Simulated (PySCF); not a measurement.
**How the numerical set-up moves the result for GaSe**

The method stays; parts of the set-up, such as the basis or the Hamiltonian, are changed.

Computed with PySCF 2.14.0. Level: each script names its method and basis.

5 further runs of the same task are left out: 5 that didn't finish.

## 1. The starting structure

GaSe: 2 atoms, charge 0, spin multiplicity 2.

Bond lengths: Ga1–Se2 2.436 Å.

## 2. The base run

Input file input.py:

```python
from pyscf import gto, scf
from pyscf.geomopt.geometric_solver import optimize

mol = gto.M(
    atom='Ga 0 0 0; Se 0 0 2.436',
    basis='sto-3g',
    charge=0,
    spin=1,
    symmetry=True,
    verbose=4,
)
mf = scf.UHF(mol)
mf = mf.density_fit(auxbasis='def2-universal-jkfit')
mf = mf.newton()
mf.kernel()
mol_eq = optimize(mf, maxsteps=30)
print('optimised geometry (angstrom)')
print(mol_eq.tostring('raw'))
print('orbital energies (hartree):', [e[max(0, n-3):n+3].round(4) for e, n in zip(mf.mo_energy, mol.nelec)])
```

Launch:

```sh
OMP_NUM_THREADS=1 python input.py
```

The log of the run:

```text
[lines on the frontier levels of each cycle are left out]
PySCF version 2.14.0

[INPUT] verbose = 4
[INPUT] num. atoms = 2
[INPUT] num. electrons = 65
[INPUT] charge = 0
[INPUT] spin (= nelec alpha-beta = 2S) = 1
[INPUT] symmetry True subgroup None
[INPUT] Mole.unit = angstrom
[INPUT] Symbol           X                Y                Z      unit          X                Y                Z       unit  Magmom
[INPUT]  1 Ga     0.000000000000   0.000000000000   0.000000000000 AA    0.000000000000   0.000000000000   0.000000000000 Bohr   0.0
[INPUT]  2 Se     0.000000000000   0.000000000000   2.436000000000 AA    0.000000000000   0.000000000000   4.603372839440 Bohr   0.0

nuclear repulsion = 228.962553493301
point group symmetry = Coov
symmetry origin: [0.        0.        2.4079181]
symmetry axis x: [1. 0. 0.]
symmetry axis y: [0. 1. 0.]
symmetry axis z: [0. 0. 1.]
num. orbitals of irrep A1 = 16
num. orbitals of irrep E1x = 8
num. orbitals of irrep E1y = 8
num. orbitals of irrep E2x = 2
num. orbitals of irrep E2y = 2
number of shells = 16
number of NR pGTOs = 108
number of NR cGTOs = 36
basis = sto-3g
ecp = {}
Freeze 0 electrons in irreps []
    65 free electrons in irreps A1 E1x E1y E2x E2y

******** <class 'pyscf.soscf.newton_ah.SecondOrderDFSymAdaptedUHF'> ********
method = SecondOrderDFSymAdaptedUHF
initial guess = minao
damping factor = 0
level_shift factor = 0
DIIS = <class 'pyscf.scf.diis.CDIIS'>
diis_start_cycle = 1
diis_space = 8
diis_damp = 0
SCF conv_tol = 1e-09
SCF conv_tol_grad = None
SCF max_cycles = 50
direct_scf = False
number electrons alpha = 33  beta = 32
******** <class 'pyscf.df.df_jk.DFSymAdaptedUHF'> Newton solver flags ********
SCF tol = 1e-09
conv_tol_grad = None
max. SCF cycles = 50
direct_scf = False
max_cycle_inner = 12
max_stepsize = 0.05
ah_start_tol = 1e+09
ah_level_shift = 0
ah_conv_tol = 1e-12
ah_lindep = 1e-14
ah_start_cycle = 1
ah_max_cycle = 40
ah_grad_trust_region = 2.5
kf_interval = 4
kf_trust_region = 5
canonicalization = True
Set conv_tol_grad to 3.16228e-05
******** <class 'pyscf.df.df.DF'> ********
auxbasis = def2-universal-jkfit

Initial guess E= -4274.20783302051  |g|= 0.318585
macro= 0  E= -4274.41305823835  delta_E= -0.205225  |g|= 0.199815  3 KF 18 JK
macro= 1  E= -4274.53470846058  delta_E= -0.12165  |g|= 0.110712  3 KF 19 JK
macro= 2  E= -4274.56194717535  delta_E= -0.0272387  |g|= 0.0961851  3 KF 20 JK
macro= 3  E= -4274.56607341622  delta_E= -0.00412624  |g|= 0.0282888  2 KF 7 JK
macro= 4  E= -4274.5678829863  delta_E= -0.00180957  |g|= 0.00255278  3 KF 9 JK
macro= 5  E= -4274.56788428423  delta_E= -1.29793e-06  |g|= 2.57794e-05  2 KF 8 JK
macro= 6  E= -4274.56788428424  delta_E= -2.72848e-12  |g|= 6.05726e-06  1 KF 2 JK
Canonicalize SCF orbitals
macro X = 7  E=-4274.56788428424  |g|= 6.05726e-06  total 18 KF 91 JK
converged SCF energy = -4274.56788428424  <S^2> = 1.78573  2S+1 = 2.8535802
Create scanner for <class 'pyscf.df.grad.uhf.Gradients'>
Create scanner for <class 'pyscf.soscf.newton_ah.SecondOrderDFSymAdaptedUHF'>
input.py

Current date and time:

#|     Arguments passed to driver run_optimizer():      |#
logIni                    <dir>
maxiter                   30
----------------------------------------------------------
Custom engine selected.
Bonds will be generated from interatomic distances less than 1.20 times sum of covalent radii
6 internal coordinates being used (instead of 6 Cartesians)
Internal coordinate system (atoms numbered from 1):
Distance 1-2
Translation-X 1-2
Translation-Y 1-2
Translation-Z 1-2
Rotation-A 1-2
Rotation-B 1-2
Rotation-C 1-2
> ===== Optimization Info: ====
> Job type: Energy minimization
> Maximum number of optimization cycles: 30
> Initial / maximum trust radius (Angstrom): 0.100 / 0.300
> Convergence Criteria:
> Will converge when all 5 criteria are reached:
>  |Delta-E| < 1.00e-06
>  RMS-Grad  < 3.00e-04
>  Max-Grad  < 4.50e-04
>  RMS-Disp  < 1.20e-03
>  Max-Disp  < 1.80e-03
> === End Optimization Info ===

Geometry optimization cycle 1
Cartesian coordinates (Angstrom)
 Atom        New coordinates             dX        dY        dZ
  Ga   0.000000   0.000000   0.000000    0.000000  0.000000  0.000000
  Se   0.000000   0.000000   2.436000    0.000000  0.000000  0.000000

WARN: Mole.unit (angstrom) is changed to Bohr

New geometry
   1 Ga     0.000000000000   0.000000000000   0.000000000000 AA    0.000000000000   0.000000000000   0.000000000000 Bohr
   2 Se     0.000000000000   0.000000000000   2.436000000000 AA    0.000000000000   0.000000000000   4.603372839440 Bohr
Freeze 0 electrons in irreps []
    65 free electrons in irreps A1 E1x E1y E2x E2y

******** <class 'pyscf.scf.hf.SecondOrderDFSymAdaptedUHF_Scanner'> ********
method = SecondOrderDFSymAdaptedUHF_Scanner
initial guess = minao
damping factor = 0
level_shift factor = 0
DIIS = <class 'pyscf.scf.diis.CDIIS'>
diis_start_cycle = 1
diis_space = 8
diis_damp = 0
SCF conv_tol = 1e-09
SCF conv_tol_grad = None
SCF max_cycles = 50
direct_scf = False
number electrons alpha = 33  beta = 32
******** <class 'pyscf.df.df_jk.DFSymAdaptedUHF'> Newton solver flags ********
SCF tol = 1e-09
conv_tol_grad = None
max. SCF cycles = 50
direct_scf = False
max_cycle_inner = 12
max_stepsize = 0.05
ah_start_tol = 1e+09
ah_level_shift = 0
ah_conv_tol = 1e-12
ah_lindep = 1e-14
ah_start_cycle = 1
ah_max_cycle = 40
ah_grad_trust_region = 2.5
kf_interval = 4
kf_trust_region = 5
canonicalization = True
Set conv_tol_grad to 3.16228e-05
******** <class 'pyscf.df.df.DF'> ********
auxbasis = def2-universal-jkfit
Initial guess E= -4274.56788428425  |g|= 1.07472e-06
macro= 0  E= -4274.56788428425  delta_E= -1.81899e-12  |g|= 1.07472e-06  1 KF 2 JK
Canonicalize SCF orbitals
macro X = 1  E=-4274.56788428425  |g|= 1.07472e-06  total 2 KF 4 JK
converged SCF energy = -4274.56788428425  <S^2> = 1.78573  2S+1 = 2.8535802

******** <class 'pyscf.grad.rhf.Gradients_Scanner'> for <class 'pyscf.scf.hf.SecondOrderDFSymAdaptedUHF_Scanner'> ********
unit = Eh/Bohr
--------------- SecondOrderDFSymAdaptedUHF_Scanner gradients ---------------
         x                y                z
0 Ga     0.0000000000     0.0000000000    -0.0704979419
1 Se     0.0000000000     0.0000000000     0.0704979419
----------------------------------------------
cycle 1: E = -4274.56788428  dE = -4274.57  norm(grad) = 0.0996991
Step    0 : Gradient = 7.050e-02/7.050e-02 (rms/max) Energy = -4274.5678842843
Hessian Eigenvalues: 5.00000e-02 5.00000e-02 5.00000e-02 ... 5.00000e-02 5.00000e-02 1.06396e-01

Geometry optimization cycle 2
Cartesian coordinates (Angstrom)
 Atom        New coordinates             dX        dY        dZ
  Ga   0.000000   0.000000   0.100000    0.000000  0.000000  0.100000
[... 198 lines left out ...]
   2 Se     0.000000000000   0.000000000000   2.282356963781 AA    0.000000000000   0.000000000000   4.313029580040 Bohr
Freeze 0 electrons in irreps []
    65 free electrons in irreps A1 E1x E1y E2x E2y

******** <class 'pyscf.scf.hf.SecondOrderDFSymAdaptedUHF_Scanner'> ********
method = SecondOrderDFSymAdaptedUHF_Scanner
initial guess = minao
damping factor = 0
level_shift factor = 0
DIIS = <class 'pyscf.scf.diis.CDIIS'>
diis_start_cycle = 1
diis_space = 8
diis_damp = 0
SCF conv_tol = 1e-09
SCF conv_tol_grad = None
SCF max_cycles = 50
direct_scf = False
number electrons alpha = 33  beta = 32
******** <class 'pyscf.df.df_jk.DFSymAdaptedUHF'> Newton solver flags ********
SCF tol = 1e-09
conv_tol_grad = None
max. SCF cycles = 50
direct_scf = False
max_cycle_inner = 12
max_stepsize = 0.05
ah_start_tol = 1e+09
ah_level_shift = 0
ah_conv_tol = 1e-12
ah_lindep = 1e-14
ah_start_cycle = 1
ah_max_cycle = 40
ah_grad_trust_region = 2.5
kf_interval = 4
kf_trust_region = 5
canonicalization = True
Set conv_tol_grad to 3.16228e-05
******** <class 'pyscf.df.df.DF'> ********
auxbasis = def2-universal-jkfit
Initial guess E= -4274.59379773142  |g|= 0.00126786
macro= 0  E= -4274.59380829523  delta_E= -1.05638e-05  |g|= 8.39449e-05  2 KF 11 JK
macro= 1  E= -4274.59380829524  delta_E= -1.27329e-11  |g|= 1.22638e-05  1 KF 2 JK
Canonicalize SCF orbitals
macro X = 2  E=-4274.59380829524  |g|= 1.22638e-05  total 4 KF 16 JK
converged SCF energy = -4274.59380829524  <S^2> = 0.97435346  2S+1 = 2.2130101

******** <class 'pyscf.grad.rhf.Gradients_Scanner'> for <class 'pyscf.scf.hf.SecondOrderDFSymAdaptedUHF_Scanner'> ********
unit = Eh/Bohr
--------------- SecondOrderDFSymAdaptedUHF_Scanner gradients ---------------
         x                y                z
0 Ga     0.0000000000     0.0000000000     0.0016948952
1 Se     0.0000000000     0.0000000000    -0.0016948952
----------------------------------------------
cycle 5: E = -4274.5938083  dE = -5.89648e-05  norm(grad) = 0.00239694
Step    4 : Displace = 4.225e-03/4.225e-03 (rms/max) Trust = 8.184e-02 (+) Grad = 1.695e-03/1.695e-03 (rms/max) E (change) = -4274.5938082952 (-5.896e-05) Quality = 1.295
Hessian Eigenvalues: 5.00000e-02 5.00000e-02 5.00000e-02 ... 5.00000e-02 5.00000e-02 2.50953e-01

Geometry optimization cycle 6
Cartesian coordinates (Angstrom)
 Atom        New coordinates             dX        dY        dZ
  Ga   0.000000   0.000000   0.151856    0.000000  0.000000 -0.001787
  Se   0.000000   0.000000   2.284144    0.000000  0.000000  0.001787
New geometry
   1 Ga     0.000000000000   0.000000000000   0.151856051059 AA    0.000000000000   0.000000000000   0.286966346859 Bohr
   2 Se     0.000000000000   0.000000000000   2.284143948945 AA    0.000000000000   0.000000000000   4.316406492589 Bohr
Freeze 0 electrons in irreps []
    65 free electrons in irreps A1 E1x E1y E2x E2y

******** <class 'pyscf.scf.hf.SecondOrderDFSymAdaptedUHF_Scanner'> ********
method = SecondOrderDFSymAdaptedUHF_Scanner
initial guess = minao
damping factor = 0
level_shift factor = 0
DIIS = <class 'pyscf.scf.diis.CDIIS'>
diis_start_cycle = 1
diis_space = 8
diis_damp = 0
SCF conv_tol = 1e-09
SCF conv_tol_grad = None
SCF max_cycles = 50
direct_scf = False
number electrons alpha = 33  beta = 32
******** <class 'pyscf.df.df_jk.DFSymAdaptedUHF'> Newton solver flags ********
SCF tol = 1e-09
conv_tol_grad = None
max. SCF cycles = 50
direct_scf = False
max_cycle_inner = 12
max_stepsize = 0.05
ah_start_tol = 1e+09
ah_level_shift = 0
ah_conv_tol = 1e-12
ah_lindep = 1e-14
ah_start_cycle = 1
ah_max_cycle = 40
ah_grad_trust_region = 2.5
kf_interval = 4
kf_trust_region = 5
canonicalization = True
Set conv_tol_grad to 3.16228e-05
******** <class 'pyscf.df.df.DF'> ********
auxbasis = def2-universal-jkfit
Initial guess E= -4274.59381233504  |g|= 0.000532116
macro= 0  E= -4274.59381427009  delta_E= -1.93505e-06  |g|= 2.72824e-05  2 KF 10 JK
macro= 1  E= -4274.59381427009  delta_E= -4.54747e-12  |g|= 3.06754e-06  1 KF 2 JK
Canonicalize SCF orbitals
macro X = 2  E=-4274.59381427009  |g|= 3.06754e-06  total 4 KF 15 JK
converged SCF energy = -4274.59381427009  <S^2> = 0.98419911  2S+1 = 2.2218903

******** <class 'pyscf.grad.rhf.Gradients_Scanner'> for <class 'pyscf.scf.hf.SecondOrderDFSymAdaptedUHF_Scanner'> ********
unit = Eh/Bohr
--------------- SecondOrderDFSymAdaptedUHF_Scanner gradients ---------------
         x                y                z
0 Ga     0.0000000000     0.0000000000     0.0000651367
1 Se     0.0000000000     0.0000000000    -0.0000651367
----------------------------------------------
cycle 6: E = -4274.59381427  dE = -5.97485e-06  norm(grad) = 9.21171e-05
Step    5 : Displace = 1.787e-03/1.787e-03 (rms/max) Trust = 1.157e-01 (+) Grad = 6.514e-05/6.514e-05 (rms/max) E (change) = -4274.5938142701 (-5.975e-06) Quality = 1.044
Hessian Eigenvalues: 5.00000e-02 5.00000e-02 5.00000e-02 ... 5.00000e-02 5.00000e-02 2.41309e-01

Geometry optimization cycle 7
Cartesian coordinates (Angstrom)
 Atom        New coordinates             dX        dY        dZ
  Ga   0.000000   0.000000   0.151785    0.000000  0.000000 -0.000071
  Se   0.000000   0.000000   2.284215    0.000000  0.000000  0.000071
New geometry
   1 Ga     0.000000000000   0.000000000000   0.151784630520 AA    0.000000000000   0.000000000000   0.286831381601 Bohr
   2 Se     0.000000000000   0.000000000000   2.284215369485 AA    0.000000000000   0.000000000000   4.316541457850 Bohr
Freeze 0 electrons in irreps []
    65 free electrons in irreps A1 E1x E1y E2x E2y

******** <class 'pyscf.scf.hf.SecondOrderDFSymAdaptedUHF_Scanner'> ********
method = SecondOrderDFSymAdaptedUHF_Scanner
initial guess = minao
damping factor = 0
level_shift factor = 0
DIIS = <class 'pyscf.scf.diis.CDIIS'>
diis_start_cycle = 1
diis_space = 8
diis_damp = 0
SCF conv_tol = 1e-09
SCF conv_tol_grad = None
SCF max_cycles = 50
direct_scf = False
number electrons alpha = 33  beta = 32
******** <class 'pyscf.df.df_jk.DFSymAdaptedUHF'> Newton solver flags ********
SCF tol = 1e-09
conv_tol_grad = None
max. SCF cycles = 50
direct_scf = False
max_cycle_inner = 12
max_stepsize = 0.05
ah_start_tol = 1e+09
ah_level_shift = 0
ah_conv_tol = 1e-12
ah_lindep = 1e-14
ah_start_cycle = 1
ah_max_cycle = 40
ah_grad_trust_region = 2.5
kf_interval = 4
kf_trust_region = 5
canonicalization = True
Set conv_tol_grad to 3.16228e-05
******** <class 'pyscf.df.df.DF'> ********
auxbasis = def2-universal-jkfit
Initial guess E= -4274.59381427598  |g|= 2.1172e-05
macro= 0  E= -4274.59381427892  delta_E= -2.93312e-09  |g|= 2.1172e-05  1 KF 6 JK
macro= 1  E= -4274.59381427892  delta_E= -9.09495e-13  |g|= 1.03838e-05  1 KF 2 JK
Canonicalize SCF orbitals
macro X = 2  E=-4274.59381427892  |g|= 1.03838e-05  total 3 KF 11 JK
converged SCF energy = -4274.59381427892  <S^2> = 0.98457564  2S+1 = 2.2222292

******** <class 'pyscf.grad.rhf.Gradients_Scanner'> for <class 'pyscf.scf.hf.SecondOrderDFSymAdaptedUHF_Scanner'> ********
unit = Eh/Bohr
--------------- SecondOrderDFSymAdaptedUHF_Scanner gradients ---------------
         x                y                z
0 Ga     0.0000000000     0.0000000000     0.0000000366
1 Se     0.0000000000     0.0000000000    -0.0000000366
----------------------------------------------
cycle 7: E = -4274.59381428  dE = -8.82483e-09  norm(grad) = 5.17409e-08
Step    6 : Displace = 7.142e-05/7.142e-05 (rms/max) Trust = 1.637e-01 (+) Grad = 3.659e-08/3.659e-08 (rms/max) E (change) = -4274.5938142789 (-8.825e-09) Quality = 1.004
Hessian Eigenvalues: 5.00000e-02 5.00000e-02 5.00000e-02 ... 5.00000e-02 5.00000e-02 2.41309e-01
Converged! =D

    #| If this code has benefited your research, please support us by citing: |#
    #| Wang, L.-P.; Song, C.C. (2016) "Geometry optimization made simple with |#
    #| translation and rotation coordinates", J. Chem, Phys. 144, 214108.     |#
    #|                                     |#
optimised geometry (angstrom)
Ga          0.00000000        0.00000000        0.15178463
Se          0.00000000        0.00000000        2.28421537
orbital energies (hartree): [array([-0.2882, -0.231 , -0.231 ,  0.081 ,  0.081 ,  0.2717]), array([-0.3678, -0.3678, -0.2691,  0.1579,  0.1579,  0.279 ])]
```

It took 13 s on 1 thread of Arm Neoverse V2, shared host; peak memory 0.18 GiB.

Base result: at the starting geometry E(SCF) = -4274.567884 Eh, 7 macro-iterations, ⟨S²⟩ = 1.786, optimised bond 2.132 Å in 7 steps; the optimisation lowers the energy by 0.706 eV.

⟨S²⟩ = 1.79 against 0.75 for a pure state: the determinant is spin-contaminated.

Step by step: (the energy doesn't fall at every step)

```csv
step,energy from step 1 (hartree)
1,0.000000
2,-0.021946
3,-0.017000
4,-0.025865
5,-0.025924
6,-0.025930
7,-0.025930
```

The bond:

```csv
bond,before (Å),after (Å),change (Å)
Ga1–Se2,2.436,2.132,-0.304
```

(Continued in part 2 of 3.)
